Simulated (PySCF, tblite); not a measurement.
**C4H6NSeSi radical: geometry, infrared bands and EPR parameters**

Wanted: the infrared bands and EPR parameters of C4H6NSeSi radical (`[SiH2]Cc1cc[se]n1`), by calculation.

Computed with tblite 0.8.0 and PySCF 2.14.0, with density-fitted response routines of our own, on a single molecule in the gas phase. Atoms count from 0, in the outputs and in this text.

**1. The molecule as given**

13 atoms, charge 0, multiplicity 2; geometry from: force field or distance geometry start.

Bonds of the start (Å): Si0–C1 1.85, C1–C2 1.54, C2–C3 1.32, C3–C4 1.36, C4–Se5 1.75, Se5–N6 1.95, N6–C2 1.32, Si0–H7 1.47, Si0–H8 1.47, C1–H9 1.09, C1–H10 1.10, C3–H11 1.12, C4–H12 1.08.

**2. Geometry optimisation with GFN2-xTB**

The job: settings as JSON, then the geometry in Å.

```
{"job": {"kind": "relax", "xc": "GFN2-xTB", "basis": "xTB"}, "charge": 0, "multiplicity": 2}
Si    -2.389200    -0.279700     0.389500
C     -1.130200    -0.039600    -0.949900
C      0.237100     0.354500    -0.349600
C      1.138700    -0.552400    -0.006900
C      2.308500    -0.089000     0.521200
Se     2.319900     1.662000     0.577900
N      0.529400     1.628400    -0.185500
H     -2.711100     1.019800     0.989200
H     -2.009100    -1.286600     1.396300
H     -0.980600    -0.913300    -1.581100
H     -1.447200     0.802100    -1.581100
H      0.968000    -1.654200    -0.105300
H      3.161600    -0.651600     0.867500
```

Command:

```
$ OMP_NUM_THREADS=1 python probes_run.py task.json out
```

This one command runs all jobs of the session in turn.

The log of the run:

```text
step      E/eV     max force
  0    -526.39537    5.581
  1    -526.80692    1.880
  2    -526.91402    1.282
  3    -526.97911    0.815
  4    -526.99180    0.370
  5    -527.00276    0.292
  6    -527.00977    0.215
  7    -527.01370    0.170
  8    -527.01700    0.169
  9    -527.01994    0.180
 10    -527.02278    0.157
 11    -527.02483    0.129
 12    -527.02621    0.114
 13    -527.02735    0.100
 14    -527.02855    0.099
 15    -527.02982    0.098
 16    -527.03100    0.087
 17    -527.03192    0.078
 18    -527.03257    0.065
 19    -527.03305    0.065
 20    -527.03348    0.054
 21    -527.03391    0.054
 22    -527.03436    0.057
 23    -527.03484    0.060
 24    -527.03535    0.068
 25    -527.03591    0.072
 26    -527.03652    0.068
 27    -527.03715    0.076
 28    -527.03782    0.079
 29    -527.03860    0.097
 30    -527.03946    0.109
 31    -527.04025    0.076
 32    -527.04087    0.087
 33    -527.04135    0.078
 34    -527.04175    0.053
 35    -527.04209    0.046
 36    -527.04238    0.043
 37    -527.04263    0.057
 38    -527.04284    0.048
 39    -527.04296    0.024
 40    -527.04302    0.017
 41    -527.04305    0.016
 42    -527.04308    0.021
 43    -527.04313    0.022
 44    -527.04317    0.016
 45    -527.04319    0.012
 46    -527.04320    0.010
 47    -527.04322    0.016
 48    -527.04325    0.016
 49    -527.04327    0.016
 50    -527.04330    0.014
 51    -527.04332    0.015
 52    -527.04335    0.022
 53    -527.04341    0.027
 54    -527.04348    0.032
 55    -527.04356    0.031
 56    -527.04362    0.023
 57    -527.04366    0.013
 58    -527.04368    0.015
 59    -527.04372    0.018
 60    -527.04378    0.028
 61    -527.04389    0.036
 62    -527.04403    0.040
 63    -527.04415    0.027
 64    -527.04422    0.022
 65    -527.04428    0.022
 66    -527.04435    0.026
 67    -527.04445    0.031
 68    -527.04454    0.026
 69    -527.04458    0.016
 70    -527.04461    0.011
 71    -527.04462    0.009
```

The steps of the relaxation: (not every step is listed)

```tsv
step	energy from step 0 (eV)	largest force (eV/Å)
0	0.0000	5.5807
1	-0.4116	1.8797
2	-0.5187	1.2818
3	-0.5837	0.8153
4	-0.5964	0.3705
5	-0.6074	0.2923
6	-0.6144	0.2152
7	-0.6183	0.1696
8	-0.6216	0.1686
13	-0.6320	0.1004
18	-0.6372	0.0646
23	-0.6395	0.0601
28	-0.6425	0.0786
33	-0.6460	0.0777
38	-0.6475	0.0483
43	-0.6478	0.0221
48	-0.6479	0.0161
53	-0.6480	0.0274
58	-0.6483	0.0153
63	-0.6488	0.0271
66	-0.6490	0.0260
67	-0.6491	0.0308
68	-0.6492	0.0258
69	-0.6492	0.0156
70	-0.6492	0.0108
71	-0.6493	0.0088
```

Close pairs (by a distance rule), those that changed most:

```tsv
bond	before (Å)	after (Å)	change (Å)
Se5–N6	1.947	1.785	-0.162
C2–C3	1.324	1.424	+0.100
C4–Se5	1.752	1.851	+0.099
C1–C2	1.544	1.479	-0.065
Si0–C1	1.854	1.910	+0.056
C3–H11	1.119	1.077	-0.042
Si0–H8	1.474	1.460	-0.014
Si0–H7	1.467	1.454	-0.013
```

The final coordinates are the input of the step that follows.

**3. Vibrational analysis with GFN2-xTB**

The job: settings as JSON, then the geometry in Å.

```
{"job": {"kind": "ir", "xc": "GFN2-xTB", "basis": "xTB"}, "charge": 0, "multiplicity": 2}
Si    -2.259312    -0.210663     0.458123
C     -1.104597     0.009568    -1.046705
C      0.210117     0.344421    -0.456570
C      1.115488    -0.644885     0.021822
C      2.220393    -0.104163     0.598553
Se     2.116436     1.742971     0.549176
N      0.542097     1.599958    -0.279414
H     -2.468114     1.012738     1.215940
H     -1.876804    -1.347697     1.290460
H     -1.040040    -0.901033    -1.639937
H     -1.449399     0.824077    -1.680206
H      0.932255    -1.701378    -0.077452
H      3.057094    -0.623427     1.028482
```

The log of the run:

```text
mode    cm-1     km/mol
  1      56.3      1.26
  2      87.2      2.46
  3     143.2      0.31
  4     241.9      6.67
  5     296.8      6.13
  6     378.5      6.79
  7     426.1      1.66
  8     473.4     22.39
  9     506.3      2.21
 10     577.8     11.24
 11     608.2      2.91
 12     713.2     11.62
 13     730.3     20.50
 14     732.8     34.16
 15     748.8     23.79
 16     759.8    186.84
 17     807.4     69.55
 18     827.0      7.78
 19     943.8      0.55
 20    1055.8      0.35
 21    1080.2      7.57
 22    1172.5     26.89
 23    1175.4     14.76
 24    1349.3     15.80
 25    1403.1     16.19
 26    1441.2      1.58
 27    1505.1     74.42
 28    2288.8    246.43
 29    2344.3    279.68
 30    2996.3     14.80
 31    3015.3      8.62
 32    3103.9     14.49
 33    3123.1     17.07
```

The strongest bands and the atoms that carry them (share of the mass-weighted mode):

```tsv
cm⁻¹	km/mol	atoms
733	34.2	N6 48 %, C4 32 %
749	23.8	H12 38 %, H8 18 %, H7 14 %
760	186.8	C1 21 %, Si0 17 %, H8 15 %, H12 15 %
807	69.5	C1 28 %, H9 24 %, H10 22 %, N6 12 %
1172	26.9	H11 41 %, H12 15 %, C2 14 %, C4 12 %
1505	74.4	C2 30 %, C3 29 %, C4 21 %, N6 13 %
2289	246.4	H8 96 %
2344	279.7	H7 96 %
```

**4. EPR parameters: B3LYP/def2-TZVP-core+pcH-1**

Same as in step 3 but for these lines:

```diff
@@ -1,2 +1,2 @@
-{"job": {"kind": "ir", "xc": "GFN2-xTB", "basis": "xTB"}, "charge": 0, "multiplicity": 2}
+{"job": {"kind": "epr", "basis": "pcH-1"}, "charge": 0, "multiplicity": 2}
 Si    -2.259312    -0.210663     0.458123
```

With the program's defaults for keys left out, this is: UKS B3LYP, def2-TZVP-core on Se, pcH-1 on C H N Si, non-relativistic, mean-field spin-orbit, GIAO.

The log of the run:

```text
UKS, coarse grid
  cycle   1  E = -2901.73985739  |g| = 1.50e+00
  cycle   2  E = -2901.59166288  |g| = 9.09e-01
  cycle   3  E = -2901.59062231  |g| = 7.50e-01
  cycle   4  E = -2901.82177294  |g| = 1.93e-01
  cycle   5  E = -2901.83633753  |g| = 6.81e-02
  cycle   6  E = -2901.83823435  |g| = 3.20e-02
  cycle   7  E = -2901.83880121  |g| = 9.40e-03
  cycle   8  E = -2901.83883928  |g| = 2.03e-03
  cycle   9  E = -2901.83884429  |g| = 7.82e-04
UKS, final grid
  cycle   1  E = -2901.83882551  |g| = 1.27e-03
  cycle   2  E = -2901.83882312  |g| = 2.47e-03
  cycle   3  E = -2901.83882637  |g| = 2.75e-04
  cycle   4  E = -2901.83882641  |g| = 4.70e-05
  cycle   5  E = -2901.83882641  |g| = 4.57e-05
  cycle   6  E = -2901.83882641  |g| = 1.81e-05
E = -2901.83882641 Eh   <S^2> = 0.7525 (exact 0.7500)
g shifts (ppm)      1          2          3
  rmc          -138       -138       -138
  gc              9         69         92
  oz_so         825       1440       5376
  total         696       1371       5331
hyperfine (MHz)  atom isotope    a_iso     a_fc   dipolar eigenvalues
    0  29Si    -371.14    -372.23   -176.55     87.98     88.58
    1   13C      16.34      16.35     -3.32     -3.11      6.43
    2   13C      29.76      29.79     -5.32     -0.22      5.54
    3   13C       1.26       1.26     -1.36     -0.84      2.20
    4   13C      -1.45      -1.49     -2.15      0.80      1.35
    5  77Se      -0.42       1.13    -12.89    -10.10     23.00
    6   14N       2.34       2.21     -2.61     -2.38      4.98
    7    1H      28.08      28.06    -10.29      1.84      8.45
    8    1H      21.41      21.39    -10.33      1.50      8.82
    9    1H       1.09       1.09     -3.91     -2.41      6.32
   10    1H       1.20       1.20     -3.93     -2.25      6.17
   11    1H      -0.71      -0.72     -1.42     -0.66      2.08
   12    1H       0.82       0.82     -0.58     -0.10      0.68
```

It took 3 min on 1 thread of Arm Neoverse V1, shared host; peak memory 1.3 GiB.

Principal g values 2.00302, 2.00369, 2.00765; g(iso) = 2.00479, against 2.00232 for a free electron.

Mean a(iso) over the nuclei that a row names, and the largest dipolar term of the row (other rows stand at the frozen geometry):

```tsv
nuclei	isotope	a(iso) (MHz)	a(iso) (G, at g = 2.0023)	largest dipolar term (MHz)
Si0	29Si	-371.1	-132.4	-176.6
C2	13C	29.8	10.6	5.5
H7, H8	1H	24.7	8.8	-10.3
C1	13C	16.3	5.8	6.4
N6	14N	2.3	0.8	5.0
C4	13C	-1.5	-0.5	-2.2
C3	13C	1.3	0.5	2.2
H9, H10	1H	1.1	0.4	6.3
H12	1H	0.8	0.3	0.7
H11	1H	-0.7	-0.3	2.1
Se5	77Se	-0.4	-0.2	23.0
```

Mulliken spin populations:

Si0 0.97; C1 -0.01; C2 -0.01; C3 0.01; C4 -0.01; Se5 0.02; N6 0.05; H7 0.00; H8 -0.01; H9 0.00; H10 0.00; H11 0.00; H12 0.00

In first order the couplings over 0.8 MHz of 1H, 14N give 54 distinct lines over 20.4 G, if the averaged nuclei exchange fast.

The fields below are evaluated on a grid from the run's orbitals.

ELF in a plane through or near 3 of the atoms.

Ten even steps from ' ' (0.00) to '@' (1.00):
```
                                                        
                                                        
                                                        
                                ::--::                  
                      ....      ++%%**::......          
        ::++==::    ..++++..    **%%%%++++**##**::      
      ..%%@@@@%%::..--****--    ==####**##%%@@%%**..    
      ==@@@@@@@@**==******--    ::==::--%%@@@@@@%%::    
      ==@@@@@@@@==**%%++**++..  --::....**@@@@@@@@==....
      ..++%%@@##%%..%%**####==::**==::..++@@@@@@%%--..  
          ::++**--++--::++**++==++##--::**%%@@@@##::    
          ..==**%%##....++##++--::++==--==++####==      
        ..--++++--::==**##%%**..  ..........::::..      
        --**##++::::==##..--##::                        
        ==%%%%##--::++##++%%@@++                        
        ==%%@@@@%%**::--%%@@@@**                        
        ::**%%%%##==....++####--                        
          ..====--..    ..::::                          
                                                        
                                                        
```
The map spans 11.5 Å across and 8.6 Å up, centred on the molecule. Atoms in the plane (x, y in Å): C4 (-2.3, 0.2), N6 (-0.5, -1.6), H12 (-3.2, 0.8).

On the surface of density 0.002 e/bohr³ the electrostatic potential runs from -1.51 V near N6 to 1.31 V near H12.

The spin density lies nearest to Si0 63 %; H7, H8 about 10 % each.

**5. What came out**

| quantity | value |
| --- | --- |
| strongest single infrared mode (GFN2-xTB) | 2344 cm⁻¹, 280 km/mol |
| zero-point energy (GFN2-xTB) | 53.1 kcal/mol |
| g(iso) (B3LYP) | 2.00479 |
| ⟨S²⟩ | 0.752 (exact 0.75) |
| largest a(iso) (averaged by class) | 29Si on Si0, -371.1 MHz |
| surface potential, least and greatest | -1.51 V and 1.31 V |

**Reading.** The optimisation took 71 steps and gained 0.649 eV; among the close pairs (by a distance rule), Se5–N6 changed most, from 1.947 to 1.785 Å. No mode is imaginary among the 33: a minimum at this level. The strongest single mode, at 2344 cm⁻¹, moves mainly H7. GFN2-xTB is a fitted tight-binding method: band positions and strengths are rough. Its intensities can rank the bands wrongly. Si0 carries the largest spin population, 0.97 e. The isotropic g lies 2.5 ppt above the free-electron value. The hyperfine terms hold no scalar relativity, which the heavier nuclei need.
